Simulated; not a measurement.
# LaTaN2O: the cost of one run

Program: an electronic-structure code through its Python package. Level of theory: DFT r2SCAN+D3(BJ) with three-body term, plane waves, PAW. These are calculated values, not measurements.

### Step 1. The structure

Symmetry: C2/m, No. 12, monoclinic system. The conventional cell has a = 7.967 Å, b = 8.071 Å, c = 5.735 Å, α = 90.00°, β = 133.64°, γ = 90.00°. Around La (site symmetry m) lie 4 N at 2.47 to 2.71 Å and 2 O at 2.60 Å. Around Ta (site symmetry -1) lie 2 O at 2.05 Å and 4 N at 2.08 Å. N (site symmetry 2) has 2 Ta at 2.08 Å and 2 La at 2.71 Å as nearest neighbours. N (site symmetry m) has 2 Ta at 2.08 Å and 2 La at 2.47 to 2.63 Å as nearest neighbours. Around O (site symmetry 2) lie 2 Ta at 2.05 Å and 2 La at 2.60 Å.

No structure file is read: the coordinates are typed or built in the script.

### Step 2. The code

latan2o.py

```python
# -*- coding: utf-8 -*-
'''Bands of LaTaN2O along a path through the zone.'''

from pathlib import Path
import warnings

import dft as az
from ase import Atoms
import numpy as np

KGRID = (4, 4, 4)
ECUT = 550
BETA = 0.7
MAX_ITERATIONS = 100
FUNCTIONAL = 'r2SCAN'
VDW = 'd3bjatm'
EXTRA_BANDS = 10

warnings.simplefilter('ignore', az.DeckWarning)

atoms = Atoms(
    ['La', 'La', 'Ta', 'Ta', 'N', 'N', 'N', 'N', 'O', 'O'],
    scaled_positions=[
        [0.249566, 0.249566, 0.506906],
        [0.750434, 0.750434, 0.493094],
        [0.0, 0.5, 0.0],
        [0.5, 0.0, 0.0],
        [0.2312, 0.7688, 0.5],
        [0.325549, 0.325549, 0.031479],
        [0.7688, 0.2312, 0.5],
        [0.674451, 0.674451, 0.968521],
        [0.810894, 0.189106, 0.0],
        [0.189106, 0.810894, 0.0],
    ],
    cell=[
        [3.983451, -4.035399, 0.0],
        [3.983451, 4.035399, 0.0],
        [-3.95767, 0.0, 4.150066],
    ],
    pbc=True,
)
latan2o = az.Crystal.from_ase(atoms)

# high-symmetry points in fractions of the reciprocal vectors
path = [
    ('I', (-0.7298, -0.2702, 0.5)),
    ('M_2', (-0.5, -0.5, 0.5)),
    ('G', (0.0, 0.0, 0.0)),
    ('Y', (-0.5, 0.5, 0.0)),
]
calculation = (
    latan2o.calculation()
    .kpoints(*KGRID)
    .eigensolver('davidson')
    .initial_density(normalization='cell')
    .basis(ECUT)
    .occupations(az.OccupationsMethod.FIXED)
    .mixing('msr1', beta=BETA)
    .scf(max_iterations=MAX_ITERATIONS)
    .functional(FUNCTIONAL, dispersion=VDW)
    .band_structure([point for _, point in path], intervals=6)
    .scf(extra_bands=EXTRA_BANDS)
    .density()
    .potential()
    .electron_localization_function()
    .output_files(volumetric_format='npy')
)
result = calculation.run(threads=1)
data = result.report

for key in ('converged', 'n_iterations', 'n_electrons', 'n_kpoints', 'n_pw', 'n_symmetry_ops', 'free_energy_ev', 'fermi_energy_ev'):
    print(f'{key:18s} {data[key]}')

folder = Path(result.write_results('fields'))
print('densities in e/A^3, potentials in eV, ELF without unit')
for name in sorted(p.name for p in folder.glob('*.npy')):
    field = np.load(folder / name)
    print(f'{name:16s} {str(field.shape):16s} min {field.min():10.4f}  mean {field.mean():10.4f}  max {field.max():10.4f}')

bands = result.band_structure()
fermi = bands.fermi_energy_ev
print(f'zero of the bands: {fermi:.3f} eV, the Fermi level found on the SCF mesh')
levels = bands.channels[0].eigenvalues_ev - fermi
filled = round(data['n_electrons']) // 2
valence, conduction = levels[:, filled - 1], levels[:, filled]
print('k (fractions)              top valence  bottom conduction (eV)')
for k, lo, hi in zip(bands.kpoints_frac, valence, conduction):
    print(f'{k[0]:7.3f} {k[1]:7.3f} {k[2]:7.3f} {lo:12.3f} {hi:13.3f}')
print(f'on this path: least direct gap {np.min(conduction - valence):.3f} eV, least gap {conduction.min() - valence.max():.3f} eV')
```

### Step 3. The input behind the calls

The package turns the script's settings into the engine's input:

```yaml
crystal:
  lattice:
    - [3.983451, -4.035399, 0.0]
    - [3.983451, 4.035399, 0.0]
    - [-3.95767, 0.0, 4.150066]
  atoms:
    - { symbol: La, position: [0.24956599999999998, 0.249566, 0.506906] }
    - { symbol: La, position: [0.750434, 0.7504340000000002, 0.493094] }
    - { symbol: Ta, position: [0.0, 0.5, 0.0] }
    - { symbol: Ta, position: [0.5, 0.0, 0.0] }
    - { symbol: "N", position: [0.23120000000000002, 0.7688, 0.5] }
    - { symbol: "N", position: [0.325549, 0.32554900000000003, 0.031479] }
    - { symbol: "N", position: [0.7688, 0.23120000000000002, 0.5] }
    - { symbol: "N", position: [0.674451, 0.674451, 0.968521] }
    - { symbol: O, position: [0.810894, 0.18910600000000002, 0.0] }
    - { symbol: O, position: [0.18910600000000002, 0.810894, 0.0] }
basis:
  ecutwfc: 550.0
kpoints:
  mp_grid:
    grid: [4, 4, 4]
  band_path:
    path:
      - [-0.7298, -0.2702, 0.5]
      - [-0.5, -0.5, 0.5]
      - [0.0, 0.0, 0.0]
      - [-0.5, 0.5, 0.0]
    npoints: 6
hamiltonian:
  xc: r2scan
  dispersion: d3bjatm
scf:
  max_iter: 100
  n_extra_bands: 10
  mixing:
    algorithm: msr1
    beta: 0.7
  occupations:
    method: fixed
  eigensolver:
    kind: davidson
  initial_density:
    normalization: cell
output:
  write_density: true
  write_potential: true
  volumetric_format: npy
  elf: true
```

### Step 4. The run

On the command line:

```
$ python latan2o.py
```

What time and memory should one allow on 1 thread of Arm Neoverse V1, shared host?

About 49 s, with a peak of 0.85 GiB.
